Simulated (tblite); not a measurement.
**IPEA1-xTB run of SiHBrF2 (SMILES F[SiH](F)Br)**

Aim: the electronic atomisation energy of SiHBrF2 at IPEA1-xTB, from 5 runs. 

The calculation is run with tblite 0.8.0.

14 further runs of the same task are left out: 14 set aside as unsound or not needed.

## (1) The system as given

The species is SiHBrF2 (5 atoms), meant as a singlet with charge 0. SMILES: `F[SiH](F)Br`. The coordinates come from a PBE0-D4/def2-TZVP relaxation.

Bond lengths: F1–Si2 1.578 Å, Si2–F3 1.578 Å, Si2–Br4 2.183 Å, Si2–H5 1.466 Å. Angles: F1–Si2–F3 107.6°, F1–Si2–Br4 109.1°, F3–Si2–Br4 109.1°, F1–Si2–H5 109.7°, F3–Si2–H5 109.7°, Br4–Si2–H5 111.6°.

## (2) Energy and gradient at IPEA1-xTB

File job.py:

```python
"""IPEA1-xTB energy and gradient"""
import json
import numpy as np
from tblite.interface import Calculator
from tblite.interface import symbols_to_numbers

geometry = """
F     -0.224900    -0.396300     1.531900
Si     0.124200     0.002500     0.045800
F      0.210200     1.576700    -0.017200
Br    -1.476800    -0.678900    -1.271900
H      1.417200    -0.577700    -0.330000
"""
lines = [l.split() for l in geometry.strip().splitlines()]
symbols = [l[0] for l in lines]
numbers = np.array(symbols_to_numbers(symbols))
positions = np.array([l[1:4] for l in lines], float) / 0.529177210903

calc = Calculator("IPEA1-xTB", numbers, positions, charge=0, uhf=0)
calc.set("accuracy", 0.1)
calc.add("spin-polarization", 1.0)
wfn = calc.singlepoint()

print(f"Total energy: {wfn.get('energy') * 2625.4996:.8f} kJ/mol")
eps = np.atleast_2d(wfn.get("orbital-energies")) * 27.211386
occ = np.atleast_2d(wfn.get("orbital-occupations"))
filled = occ.sum(axis=0) if eps.shape[0] == 1 else occ[0]
homo = np.nonzero(filled > 0.5)[0].max()
print("  MO   occupation   energy/eV")
for i in range(max(0, homo - 4), min(eps.shape[1], homo + 5)):
    print(f"{i + 1:4d} {filled[i]:10.4f} {eps[0, i]:12.4f}")
mu = wfn.get("dipole") * 2.541746
print(f"Dipole moment: {np.linalg.norm(mu):.4f} D, components " + " ".join(f"{c:.4f}" for c in mu))
q = wfn.get("charges")
g = wfn.get("gradient")
print("atom     charge      dE/dx        dE/dy        dE/dz   (Eh/bohr)")
for i, s in enumerate(symbols):
    print(f"{s:<2}{i + 1:<3} {q[i]:9.4f} {g[i, 0]:12.7f} {g[i, 1]:12.7f} {g[i, 2]:12.7f}")
print(f"gradient norm {np.linalg.norm(g):.6f} Eh/bohr")
out = {k: np.asarray(wfn.get(k)).tolist() for k in ("energy", "gradient", "charges", "dipole", "orbital-energies", "orbital-occupations")}
out.update(symbols=symbols, positions=(positions * 0.529177210903).tolist())
json.dump(out, open("results.json", "w"))
```

Command:

```bash
$ python job.py
```

Standard output:

```text
------------------------------------------------------------
  cycle        total energy    energy error   density error
------------------------------------------------------------
      1     -17.28817112110  -1.7348873E+01   3.7752750E-01
      2     -17.36591466072  -7.7743540E-02   2.3634233E-01
      3     -17.31895379235   4.6960868E-02   1.3494803E-01
      4     -17.39897260594  -8.0018814E-02   2.2691623E-02
      5     -17.40137455523  -2.4019493E-03   4.9891114E-03
      6     -17.40133973355   3.4821675E-05   3.4501034E-03
      7     -17.40141341810  -7.3684553E-05   6.8917224E-04
      8     -17.40141639701  -2.9789070E-06   1.3536297E-04
      9     -17.40141647512  -7.8106638E-08   6.2232987E-05
     10     -17.40141649675  -2.1630704E-08   3.7855678E-06
     11     -17.40141649684  -9.2860830E-11   1.1000917E-07
------------------------------------------------------------

 total:                                   0.011 sec
Total energy: -45687.41205189 kJ/mol
  MO   occupation   energy/eV
   9     1.0000     -14.7606
  10     1.0000     -14.2810
  11     1.0000     -12.9344
  12     1.0000     -12.6780
  13     1.0000     -12.6575
  14     0.0000      -4.9454
  15     0.0000      -4.8184
  16     0.0000      -4.5882
  17     0.0000      -4.1233
Dipole moment: 1.2966 D, components 1.1806 -0.4672 -0.2629
atom     charge      dE/dx        dE/dy        dE/dz   (Eh/bohr)
F 1     -0.1748   -0.0032231   -0.0020743    0.0060904
Si2      0.3983   -0.0187345    0.0050840    0.0012300
F 3     -0.1748   -0.0012205    0.0070231   -0.0010485
Br4     -0.0232    0.0017500    0.0009042    0.0016398
H 5     -0.0256    0.0214280   -0.0109369   -0.0079117
gradient norm 0.033615 Eh/bohr
```

Wall time 0.31 s (1 thread of Intel Xeon at 2.70GHz, shared host).

## (3) The Br atom: a single-point energy at IPEA1-xTB

File script.py:

```python
import json
import numpy as np
from ase import Atoms
from tblite.ase import TBLite
from ase.units import kJ, mol as mol_
from ase.units import Debye

system = Atoms(
    symbols=["Br"],
    positions=[
        [0.000000, 0.000000, 0.000000],
    ],
)
start = system.get_positions()

system.calc = TBLite(
    method="IPEA1-xTB",
    multiplicity=2,
    accuracy=0.1,
    spin_polarization=1.0,
)
print(f"Potential energy: {system.get_potential_energy() / (kJ / mol_):.6f} kJ/mol")
print(f"Dipole: {np.linalg.norm(system.get_dipole_moment()) / Debye:.4f} D")
for a, q in zip(system, system.get_charges()):
    print(f"{a.symbol}{a.index + 1} {q:+.4f}")
json.dump(dict(energy=system.get_potential_energy(), forces=system.get_forces().tolist(), dipole=system.get_dipole_moment().tolist(), charges=system.get_charges().tolist(),
               symbols=system.get_chemical_symbols(), start=start.tolist(), final=system.positions.tolist()), open("results.json", "w"))
```

Run the same way, it converges to -3.82488 Eh (log not shown).

## (4) The F atom: a single-point energy at IPEA1-xTB

File run.py:

```python
# IPEA1-xTB single point
import json
import numpy as np
from tblite.interface import Calculator

symbols = ["F"]
numbers = np.array([9])
positions = np.array([
    [0.000000, 0.000000, 0.000000],
]) / 0.52917721

calculator = Calculator("IPEA1-xTB", numbers, positions, charge=0, uhf=1)
calculator.set("accuracy", 0.1)
calculator.add("spin-polarization", 1.0)
sp = calculator.singlepoint()

print(f"Total energy: {sp.get('energy') * 27.211386:.8f} eV")
eps = np.atleast_2d(sp.get("orbital-energies")) * 27.211386
occ = np.atleast_2d(sp.get("orbital-occupations"))
filled = occ.sum(axis=0) if eps.shape[0] == 1 else occ[0]
homo = np.nonzero(filled > 0.5)[0].max()
print(f"HOMO {eps[0, homo]:.4f} eV")
if homo + 1 < eps.shape[1]:
    print(f"LUMO {eps[0, homo + 1]:.4f} eV, gap {eps[0, homo + 1] - eps[0, homo]:.4f} eV")
mu = sp.get("dipole") * 2.541746
print(f"Dipole moment: {np.linalg.norm(mu):.4f} D, components " + " ".join(f"{c:.4f}" for c in mu))
q = sp.get("charges")
print("Charges:", " ".join(f"{s}{i + 1}={c:+.4f}" for i, (s, c) in enumerate(zip(symbols, q))))
out = {k: np.asarray(sp.get(k)).tolist() for k in ("energy", "gradient", "charges", "dipole", "orbital-energies", "orbital-occupations")}
out.update(symbols=symbols, positions=(positions * 0.529177210903).tolist())
json.dump(out, open("results.json", "w"))
```

Run the same way, it converges to -5.24724 Eh (log not shown).

## (5) The H atom: a single-point energy at IPEA1-xTB

File input.xyz:

```xyz
1

H      0.000000     0.000000     0.000000
```

File job.py:

```python
import json
import numpy as np
from ase.io import read
from tblite.ase import TBLite
from ase.units import Hartree
from ase.units import Debye

molecule = read("input.xyz")
start = molecule.get_positions()

molecule.calc = TBLite(
    method="IPEA1-xTB",
    charge=0,
    multiplicity=2,
    accuracy=0.1,
    spin_polarization=1.0,
    verbosity=0,
)
print(f"Potential energy: {molecule.get_potential_energy() / Hartree:.6f} Eh")
print(f"Dipole: {np.linalg.norm(molecule.get_dipole_moment()) / Debye:.4f} D")
for a, q in zip(molecule, molecule.get_charges()):
    print(f"{a.symbol}{a.index + 1} {q:+.4f}")
json.dump(dict(energy=molecule.get_potential_energy(), forces=molecule.get_forces().tolist(), dipole=molecule.get_dipole_moment().tolist(), charges=molecule.get_charges().tolist(),
               symbols=molecule.get_chemical_symbols(), start=start.tolist(), final=molecule.positions.tolist()), open("results.json", "w"))
```

Run the same way, it converges to -0.42249 Eh (log not shown).

## (6) The Si atom: a single-point energy at IPEA1-xTB

File calc.py:

```python
# IPEA1-xTB single point
import json
import numpy as np
from tblite.interface import Calculator
from tblite.interface import symbols_to_numbers

geometry = """
Si     0.000000     0.000000     0.000000
"""
lines = [l.split() for l in geometry.strip().splitlines()]
symbols = [l[0] for l in lines]
numbers = np.array(symbols_to_numbers(symbols))
positions = np.array([l[1:4] for l in lines], float) / 0.5291772

xtb = Calculator("IPEA1-xTB", numbers, positions, charge=0, uhf=2)
xtb.set("verbosity", 0)
xtb.set("accuracy", 0.1)
xtb.add("spin-polarization", 1.0)
wfn = xtb.singlepoint()

print(f"E(total): {wfn.get('energy') * 27.211386:.8f} eV")
eps = np.atleast_2d(wfn.get("orbital-energies")) * 27.211386
occ = np.atleast_2d(wfn.get("orbital-occupations"))
filled = occ.sum(axis=0) if eps.shape[0] == 1 else occ[0]
homo = np.nonzero(filled > 0.5)[0].max()
print(f"HOMO {eps[0, homo]:.4f} eV")
if homo + 1 < eps.shape[1]:
    print(f"LUMO {eps[0, homo + 1]:.4f} eV, gap {eps[0, homo + 1] - eps[0, homo]:.4f} eV")
mu = wfn.get("dipole") * 2.541746
print(f"Dipole moment: {np.linalg.norm(mu):.4f} D, components " + " ".join(f"{c:.4f}" for c in mu))
q = wfn.get("charges")
print("Charges:", " ".join(f"{s}{i + 1}={c:+.4f}" for i, (s, c) in enumerate(zip(symbols, q))))
out = {k: np.asarray(wfn.get(k)).tolist() for k in ("energy", "gradient", "charges", "dipole", "orbital-energies", "orbital-occupations")}
out.update(symbols=symbols, positions=(positions * 0.529177210903).tolist())
json.dump(out, open("results.json", "w"))
```

Run the same way, it converges to -1.65220 Eh (log not shown).

## (7) What came out

Level: IPEA1-xTB.

| quantity | value |
| --- | --- |
| molecule: total energy | -17.40142 Eh |
| molecule: dipole moment | 1.30 D |
| molecule: HOMO energy | -12.66 eV |
| molecule: LUMO energy | -4.95 eV |
| molecule: HOMO–LUMO gap | 7.71 eV |
| molecule: largest force on an atom | 1.302 eV/Å |
| Br atom: total energy | -3.82488 Eh |
| Br atom: dipole moment | 0.00 D |
| Br atom: largest force on an atom | 0.000 eV/Å |
| F atom: total energy | -5.24724 Eh |
| F atom: dipole moment | 0.00 D |
| F atom: HOMO energy (as the program lists it) | -18.25 eV |
| F atom: LUMO energy (as the program lists it) | -6.97 eV |
| F atom: largest force on an atom | 0.000 eV/Å |
| H atom: total energy | -0.42249 Eh |
| H atom: dipole moment | 0.00 D |
| H atom: largest force on an atom | 0.000 eV/Å |
| Si atom: total energy | -1.65220 Eh |
| Si atom: dipole moment | 0.00 D |
| Si atom: HOMO energy (as the program lists it) | -8.34 eV |
| Si atom: LUMO energy (as the program lists it) | -3.14 eV |
| Si atom: largest force on an atom | 0.000 eV/Å |
| electronic atomisation energy | 27.412 eV |

**Reading.** Taking the molecule apart into free atoms costs 27.41 eV (632 kcal/mol), before zero-point energy and without spin-orbit coupling. The largest force (molecule) is 1.30 eV/Å: the shape isn't a stationary point for this species at this level. Tight-binding and semi-empirical models aren't fitted to free atoms, so this value can be far from the true one.
